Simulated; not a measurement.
# An O vacancy in rocksalt BaO, 63 atoms, charge 0, part 2 of 2

PAW.

## 4. Elastic band between the two sites

File in.yaml:

```yaml
crystal:
  lattice:
    - [10.980756, 0.000000, 0.000000]
    - [0.000000, 10.980756, 0.000000]
    - [0.000000, 0.000000, 10.980756]
  atoms:
    - { symbol: O, position: [0.248195, 0.999821, 0.001270] }
    - { symbol: O, position: [0.243323, 0.999107, 0.501848] }
    - { symbol: O, position: [0.248846, 0.500297, 0.000605] }
    - { symbol: O, position: [0.748265, 0.999008, 0.001437] }
    - { symbol: O, position: [0.746270, 0.996903, 0.501902] }
    - { symbol: O, position: [0.748775, 0.499035, 0.000728] }
    - { symbol: O, position: [0.748105, 0.493738, 0.500734] }
    - { symbol: O, position: [0.000841, 0.251420, 0.000108] }
    - { symbol: O, position: [0.997048, 0.248391, 0.501894] }
    - { symbol: O, position: [0.000914, 0.750306, 0.998702] }
    - { symbol: O, position: [0.003025, 0.747553, 0.498650] }
    - { symbol: O, position: [0.499719, 0.251389, 0.998665] }
    - { symbol: O, position: [0.496393, 0.253470, 0.498779] }
    - { symbol: O, position: [0.500142, 0.750557, 0.997020] }
    - { symbol: O, position: [0.501349, 0.751748, 0.495935] }
    - { symbol: O, position: [0.999617, 0.003306, 0.250116] }
    - { symbol: O, position: [0.999523, 0.001371, 0.750337] }
    - { symbol: O, position: [0.996826, 0.505134, 0.247864] }
    - { symbol: O, position: [0.002083, 0.501989, 0.746954] }
    - { symbol: O, position: [0.498833, 0.001439, 0.251141] }
    - { symbol: O, position: [0.498623, 0.999824, 0.749661] }
    - { symbol: O, position: [0.495967, 0.502121, 0.253017] }
    - { symbol: O, position: [0.499859, 0.499083, 0.751294] }
    - { symbol: O, position: [0.254478, 0.247450, 0.247026] }
    - { symbol: O, position: [0.251663, 0.252828, 0.746407] }
    - { symbol: O, position: [0.251633, 0.746650, 0.253125] }
    - { symbol: O, position: [0.248823, 0.750689, 0.751374] }
    - { symbol: O, position: [0.752800, 0.250382, 0.249830] }
    - { symbol: O, position: [0.750862, 0.250502, 0.750043] }
    - { symbol: O, position: [0.750941, 0.749612, 0.251048] }
    - { symbol: O, position: [0.749590, 0.749366, 0.749503] }
    - { symbol: Ba, position: [0.998909, 0.002094, 0.001039] }
    - { symbol: Ba, position: [0.997470, 0.001036, 0.499720] }
    - { symbol: Ba, position: [0.996924, 0.500181, 0.000590] }
    - { symbol: Ba, position: [0.986604, 0.505964, 0.503423] }
    - { symbol: Ba, position: [0.501401, 0.000027, 0.999108] }
    - { symbol: Ba, position: [0.503329, 0.999584, 0.499978] }
    - { symbol: Ba, position: [0.502808, 0.500474, 0.999353] }
    - { symbol: Ba, position: [0.510934, 0.499914, 0.497070] }
    - { symbol: Ba, position: [0.249423, 0.247537, 0.000691] }
    - { symbol: Ba, position: [0.255367, 0.237602, 0.503340] }
    - { symbol: Ba, position: [0.249792, 0.753339, 0.999341] }
    - { symbol: Ba, position: [0.249083, 0.761648, 0.496569] }
    - { symbol: Ba, position: [0.751355, 0.249341, 0.001047] }
    - { symbol: Ba, position: [0.750177, 0.248056, 0.499668] }
    - { symbol: Ba, position: [0.749406, 0.751982, 0.999026] }
    - { symbol: Ba, position: [0.748943, 0.754009, 0.499948] }
    - { symbol: Ba, position: [0.249478, 0.001391, 0.246879] }
    - { symbol: Ba, position: [0.249713, 0.999856, 0.752399] }
    - { symbol: Ba, position: [0.253006, 0.503659, 0.238007] }
    - { symbol: Ba, position: [0.246762, 0.496986, 0.761957] }
    - { symbol: Ba, position: [0.751243, 0.001959, 0.248400] }
    - { symbol: Ba, position: [0.749347, 0.999868, 0.750845] }
    - { symbol: Ba, position: [0.750584, 0.500077, 0.246898] }
    - { symbol: Ba, position: [0.749144, 0.500293, 0.752594] }
    - { symbol: Ba, position: [0.003690, 0.254370, 0.255299] }
    - { symbol: Ba, position: [0.998948, 0.249709, 0.748579] }
    - { symbol: Ba, position: [0.999187, 0.750417, 0.249465] }
    - { symbol: Ba, position: [0.000430, 0.751694, 0.751097] }
    - { symbol: Ba, position: [0.499693, 0.250003, 0.249549] }
    - { symbol: Ba, position: [0.501171, 0.250737, 0.751180] }
    - { symbol: Ba, position: [0.501057, 0.751633, 0.249334] }
    - { symbol: Ba, position: [0.496752, 0.747551, 0.747938] }
  symmetry: { detect: false }
kpoints:
  mp_grid: { grid: [1, 1, 1], shift: [0.25, 0.25, 0.25] }
hamiltonian:
  xc: pbesol
scf:
  occupations: { method: fermi_dirac, width: 0.01 }
neb:
  images: 5
  f_tol: 0.06
  max_iterations: 90
  relax_end_points: true
  final_atoms:
    - { symbol: O, position: [0.248195, 0.999821, 0.001270] }
    - { symbol: O, position: [0.243323, 0.999107, 0.501848] }
    - { symbol: O, position: [0.248846, 0.500297, 0.000605] }
    - { symbol: O, position: [0.748265, 0.999008, 0.001437] }
    - { symbol: O, position: [0.746270, 0.996903, 0.501902] }
    - { symbol: O, position: [0.748775, 0.499035, 0.000728] }
    - { symbol: O, position: [0.748105, 0.493738, 0.500734] }
    - { symbol: O, position: [0.000841, 0.251420, 0.000108] }
    - { symbol: O, position: [0.997048, 0.248391, 0.501894] }
    - { symbol: O, position: [0.000914, 0.750306, 0.998702] }
    - { symbol: O, position: [0.003025, 0.747553, 0.498650] }
    - { symbol: O, position: [0.499719, 0.251389, 0.998665] }
    - { symbol: O, position: [0.250000, 0.500000, 0.500000] }
    - { symbol: O, position: [0.500142, 0.750557, 0.997020] }
    - { symbol: O, position: [0.501349, 0.751748, 0.495935] }
    - { symbol: O, position: [0.999617, 0.003306, 0.250116] }
    - { symbol: O, position: [0.999523, 0.001371, 0.750337] }
    - { symbol: O, position: [0.996826, 0.505134, 0.247864] }
    - { symbol: O, position: [0.002083, 0.501989, 0.746954] }
    - { symbol: O, position: [0.498833, 0.001439, 0.251141] }
    - { symbol: O, position: [0.498623, 0.999824, 0.749661] }
    - { symbol: O, position: [0.495967, 0.502121, 0.253017] }
    - { symbol: O, position: [0.499859, 0.499083, 0.751294] }
    - { symbol: O, position: [0.254478, 0.247450, 0.247026] }
    - { symbol: O, position: [0.251663, 0.252828, 0.746407] }
    - { symbol: O, position: [0.251633, 0.746650, 0.253125] }
    - { symbol: O, position: [0.248823, 0.750689, 0.751374] }
    - { symbol: O, position: [0.752800, 0.250382, 0.249830] }
    - { symbol: O, position: [0.750862, 0.250502, 0.750043] }
    - { symbol: O, position: [0.750941, 0.749612, 0.251048] }
    - { symbol: O, position: [0.749590, 0.749366, 0.749503] }
    - { symbol: Ba, position: [0.998909, 0.002094, 0.001039] }
    - { symbol: Ba, position: [0.997470, 0.001036, 0.499720] }
    - { symbol: Ba, position: [0.996924, 0.500181, 0.000590] }
    - { symbol: Ba, position: [0.986604, 0.505964, 0.503423] }
    - { symbol: Ba, position: [0.501401, 0.000027, 0.999108] }
    - { symbol: Ba, position: [0.503329, 0.999584, 0.499978] }
    - { symbol: Ba, position: [0.502808, 0.500474, 0.999353] }
    - { symbol: Ba, position: [0.510934, 0.499914, 0.497070] }
    - { symbol: Ba, position: [0.249423, 0.247537, 0.000691] }
    - { symbol: Ba, position: [0.255367, 0.237602, 0.503340] }
    - { symbol: Ba, position: [0.249792, 0.753339, 0.999341] }
    - { symbol: Ba, position: [0.249083, 0.761648, 0.496569] }
    - { symbol: Ba, position: [0.751355, 0.249341, 0.001047] }
    - { symbol: Ba, position: [0.750177, 0.248056, 0.499668] }
    - { symbol: Ba, position: [0.749406, 0.751982, 0.999026] }
    - { symbol: Ba, position: [0.748943, 0.754009, 0.499948] }
    - { symbol: Ba, position: [0.249478, 0.001391, 0.246879] }
    - { symbol: Ba, position: [0.249713, 0.999856, 0.752399] }
    - { symbol: Ba, position: [0.253006, 0.503659, 0.238007] }
    - { symbol: Ba, position: [0.246762, 0.496986, 0.761957] }
    - { symbol: Ba, position: [0.751243, 0.001959, 0.248400] }
    - { symbol: Ba, position: [0.749347, 0.999868, 0.750845] }
    - { symbol: Ba, position: [0.750584, 0.500077, 0.246898] }
    - { symbol: Ba, position: [0.749144, 0.500293, 0.752594] }
    - { symbol: Ba, position: [0.003690, 0.254370, 0.255299] }
    - { symbol: Ba, position: [0.998948, 0.249709, 0.748579] }
    - { symbol: Ba, position: [0.999187, 0.750417, 0.249465] }
    - { symbol: Ba, position: [0.000430, 0.751694, 0.751097] }
    - { symbol: Ba, position: [0.499693, 0.250003, 0.249549] }
    - { symbol: Ba, position: [0.501171, 0.250737, 0.751180] }
    - { symbol: Ba, position: [0.501057, 0.751633, 0.249334] }
    - { symbol: Ba, position: [0.496752, 0.747551, 0.747938] }
```

Launch:

```bash
dft run in.yaml --threads 8 --pin off --max-ram 118750MiB --runs-dir r --events-out ev --progress --plain --backend cuda --devices 0, --max-vram 170GiB
```

From the report of the run (the log itself wasn't saved):

| item | value |
| --- | --- |
| plane waves | 25725 |
| k points | 1 |
| bands | 316 |
| electrons | 506 |
| SCF iterations of the last step | 6 |
| free energy (eV) | -205069.4521 |
| E at zero smearing (eV) | -205069.4472 |
| Fermi energy (eV) | 11.010 |
| largest force (eV/Å) | 0.012 on atom 14 |

Run time: 53 s. Hardware: 1 × NVIDIA GB200 with 8 threads of Arm Neoverse-V2, shared host; peak host memory 2.7 GiB.

Images of the final band:

| image | path (Å) | energy (eV) | O13: x | y | z (Å) |
| --- | --- | --- | --- | --- | --- |
| 0 | 0.00 | 0.000 | 5.453 | 2.759 | 5.513 |
| 1 | 0.77 | 0.248 | 5.091 | 3.144 | 5.321 |
| 2 | 1.55 | 0.865 | 4.626 | 3.606 | 5.054 |
| 3 | 2.33 | 1.168 | 4.112 | 4.113 | 4.847 |
| 4 | 3.12 | 0.863 | 3.600 | 4.632 | 5.050 |
| 5 | 3.90 | 0.246 | 3.139 | 5.092 | 5.346 |
| 6 | 4.67 | 0.000 | 2.755 | 5.459 | 5.514 |

At the highest image the nearest atoms to O13 are Ba41 at 2.35 Å, Ba39 at 2.36 Å, Ba60 at 2.73 Å, Ba50 at 2.74 Å, O24 at 3.14 Å.

The barrier read from these images is 1.17 eV, at the single k point (¼, ¼, ¼) in a cell of 63 atoms; the order of the top was left open.

## 5. HSE06 on the same atoms

File in.yaml:

```yaml
crystal:
  lattice:
    - [10.980756, 0.000000, 0.000000]
    - [0.000000, 10.980756, 0.000000]
    - [0.000000, 0.000000, 10.980756]
  atoms:
    - { symbol: O, position: [0.251589, 0.993880, 0.001205] }
    - { symbol: O, position: [0.253750, 0.987098, 0.502584] }
    - { symbol: O, position: [0.256240, 0.496485, 0.997178] }
    - { symbol: O, position: [0.750958, 0.998701, 0.002645] }
    - { symbol: O, position: [0.750009, 0.000200, 0.503051] }
    - { symbol: O, position: [0.757339, 0.497658, 0.000574] }
    - { symbol: O, position: [0.762978, 0.496390, 0.502455] }
    - { symbol: O, position: [0.993386, 0.252189, 0.997479] }
    - { symbol: O, position: [0.987323, 0.255497, 0.496778] }
    - { symbol: O, position: [0.999178, 0.751283, 0.999109] }
    - { symbol: O, position: [0.000543, 0.750855, 0.498435] }
    - { symbol: O, position: [0.494890, 0.254432, 0.995039] }
    - { symbol: O, position: [0.374476, 0.374584, 0.441379] }
    - { symbol: O, position: [0.498718, 0.757027, 0.996841] }
    - { symbol: O, position: [0.497731, 0.763472, 0.496689] }
    - { symbol: O, position: [0.998241, 0.000883, 0.252179] }
    - { symbol: O, position: [0.001070, 0.003803, 0.747826] }
    - { symbol: O, position: [0.010663, 0.500223, 0.253048] }
    - { symbol: O, position: [0.006195, 0.501737, 0.746966] }
    - { symbol: O, position: [0.498555, 0.012901, 0.253795] }
    - { symbol: O, position: [0.499886, 0.008039, 0.747085] }
    - { symbol: O, position: [0.513015, 0.513653, 0.232110] }
    - { symbol: O, position: [0.501012, 0.502889, 0.745371] }
    - { symbol: O, position: [0.236091, 0.237473, 0.231476] }
    - { symbol: O, position: [0.248613, 0.249848, 0.745013] }
    - { symbol: O, position: [0.249828, 0.739234, 0.255761] }
    - { symbol: O, position: [0.248754, 0.745068, 0.750348] }
    - { symbol: O, position: [0.737551, 0.250858, 0.256482] }
    - { symbol: O, position: [0.744371, 0.249417, 0.750281] }
    - { symbol: O, position: [0.749923, 0.749839, 0.255241] }
    - { symbol: O, position: [0.747979, 0.747974, 0.751473] }
    - { symbol: Ba, position: [0.999170, 0.998851, 0.002736] }
    - { symbol: Ba, position: [0.995799, 0.995602, 0.501842] }
    - { symbol: Ba, position: [0.001484, 0.500449, 0.005487] }
    - { symbol: Ba, position: [0.989507, 0.504080, 0.499958] }
    - { symbol: Ba, position: [0.499684, 0.001838, 0.004974] }
    - { symbol: Ba, position: [0.503565, 0.989443, 0.500958] }
    - { symbol: Ba, position: [0.503016, 0.503939, 0.998661] }
    - { symbol: Ba, position: [0.519063, 0.519285, 0.506245] }
    - { symbol: Ba, position: [0.245765, 0.246362, 0.998224] }
    - { symbol: Ba, position: [0.229687, 0.230579, 0.506008] }
    - { symbol: Ba, position: [0.249691, 0.748999, 0.004959] }
    - { symbol: Ba, position: [0.245257, 0.761386, 0.500622] }
    - { symbol: Ba, position: [0.748011, 0.250495, 0.004465] }
    - { symbol: Ba, position: [0.761078, 0.246246, 0.500927] }
    - { symbol: Ba, position: [0.750325, 0.751879, 0.002476] }
    - { symbol: Ba, position: [0.753880, 0.754965, 0.502146] }
    - { symbol: Ba, position: [0.249978, 0.000645, 0.248435] }
    - { symbol: Ba, position: [0.250278, 0.997492, 0.755336] }
    - { symbol: Ba, position: [0.259533, 0.490280, 0.253064] }
    - { symbol: Ba, position: [0.251553, 0.497107, 0.761838] }
    - { symbol: Ba, position: [0.747600, 0.002266, 0.249867] }
    - { symbol: Ba, position: [0.748703, 0.000953, 0.754125] }
    - { symbol: Ba, position: [0.750560, 0.501420, 0.247813] }
    - { symbol: Ba, position: [0.752886, 0.500402, 0.754791] }
    - { symbol: Ba, position: [0.999424, 0.249295, 0.248246] }
    - { symbol: Ba, position: [0.996609, 0.250010, 0.755929] }
    - { symbol: Ba, position: [0.001900, 0.748571, 0.250402] }
    - { symbol: Ba, position: [0.001032, 0.748828, 0.754814] }
    - { symbol: Ba, position: [0.489990, 0.260897, 0.252285] }
    - { symbol: Ba, position: [0.497404, 0.252502, 0.760852] }
    - { symbol: Ba, position: [0.499976, 0.749921, 0.248551] }
    - { symbol: Ba, position: [0.498999, 0.752168, 0.755030] }
  symmetry: { detect: false }
kpoints:
  mp_grid: { grid: [1, 1, 1], shift: [0.25, 0.25, 0.25] }
hamiltonian:
  xc: hse06
scf:
  occupations: { method: fermi_dirac, width: 0.01 }
output:
  forces: true
  eigenvalues: true
  populations: true
  eigenstates: { kpoints: [[0.25, 0.25, 0.25]], e_range: [-6.0, 6.0], localisation: true }
```

Launch:

```bash
dft run in.yaml --threads 8 --pin off --max-ram 118750MiB --runs-dir r --events-out ev --progress --plain --backend cuda --devices 0, --max-vram 170GiB
```

The log of this run was not kept. Its report gave:

| item | value |
| --- | --- |
| plane waves | 25725 |
| k points | 1 |
| bands | 316 |
| electrons | 506 |
| SCF iterations | 34 |
| outer exchange loops | 2 |
| free energy (eV) | -208198.7663 |
| E at zero smearing (eV) | -208198.7663 |
| Fermi energy (eV) | 11.518 |
| largest force (eV/Å) | 0.357 on atom 39 |

Wall time 23 s (1 × NVIDIA GB200 with 8 threads of Arm Neoverse-V2, shared host); peak host memory 4 GiB.

The program warns that the k points sampled are too few to trust the gap.

Spacing of the frontier levels at the single k point (¼, ¼, ¼): 0.24 eV (11.397 to 11.638 eV).

The states next to the gap (eigenstates.tsv), from the top filled level:

| level (eV) | spin | filling | atoms sharing it | main element | its share | largest atom |
| --- | --- | --- | --- | --- | --- | --- |
| 0.00 | both | 2.00 | 33.7 | Ba | 0.68 | – |
| 0.24 | both | 0.00 | 57.7 | Ba | 0.65 | – |
| 0.28 | both | 0.00 | 50.3 | Ba | 0.66 | – |
| 0.42 | both | 0.00 | 52.9 | Ba | 0.65 | – |
| 0.73 | both | 0.00 | 54.6 | Ba | 0.66 | – |
| 0.74 | both | 0.00 | 52.6 | Ba | 0.66 | – |
| 0.84 | both | 0.00 | 53.3 | Ba | 0.66 | – |

## 6. Results

This closing draws on all 2 parts.

| level | time | top filled to lowest empty (eV) |
| --- | --- | --- |
| PBEsol, relaxation | 5 s (GPU) | 0.10 |
| HSE06 | 24 s (GPU) | 0.32 |
| HSE06, at the band's top | 23 s (GPU) | 0.24 |

| quantity | value |
| --- | --- |
| relaxation | 6 recorded steps, 0.43 eV gained |
| largest shift | 0.17 Å (Ba41) |
| barrier forwards, backwards | 1.17, 1.17 eV |
| jump | O by 3.82 Å |
| band iterations | 26 |
| top less start by HSE06 | 1.74 eV |

**What this shows.** The relaxation lowers the energy by 0.43 eV; the largest shift is 0.17 Å (Ba41). The PBEsol barrier is 1.17 eV forwards and 1.17 eV back, about 45 times kT at 300 K. The cell's size and k points aren't converged for it. The program's check left the order of the top open. On the same two geometries HSE06 gives 1.74 eV. At the same k points, PBEsol gives a spacing 0.22 eV smaller than the 0.32 eV of HSE06. In a defect cell this spacing can involve defect levels, so it need not be the gap.
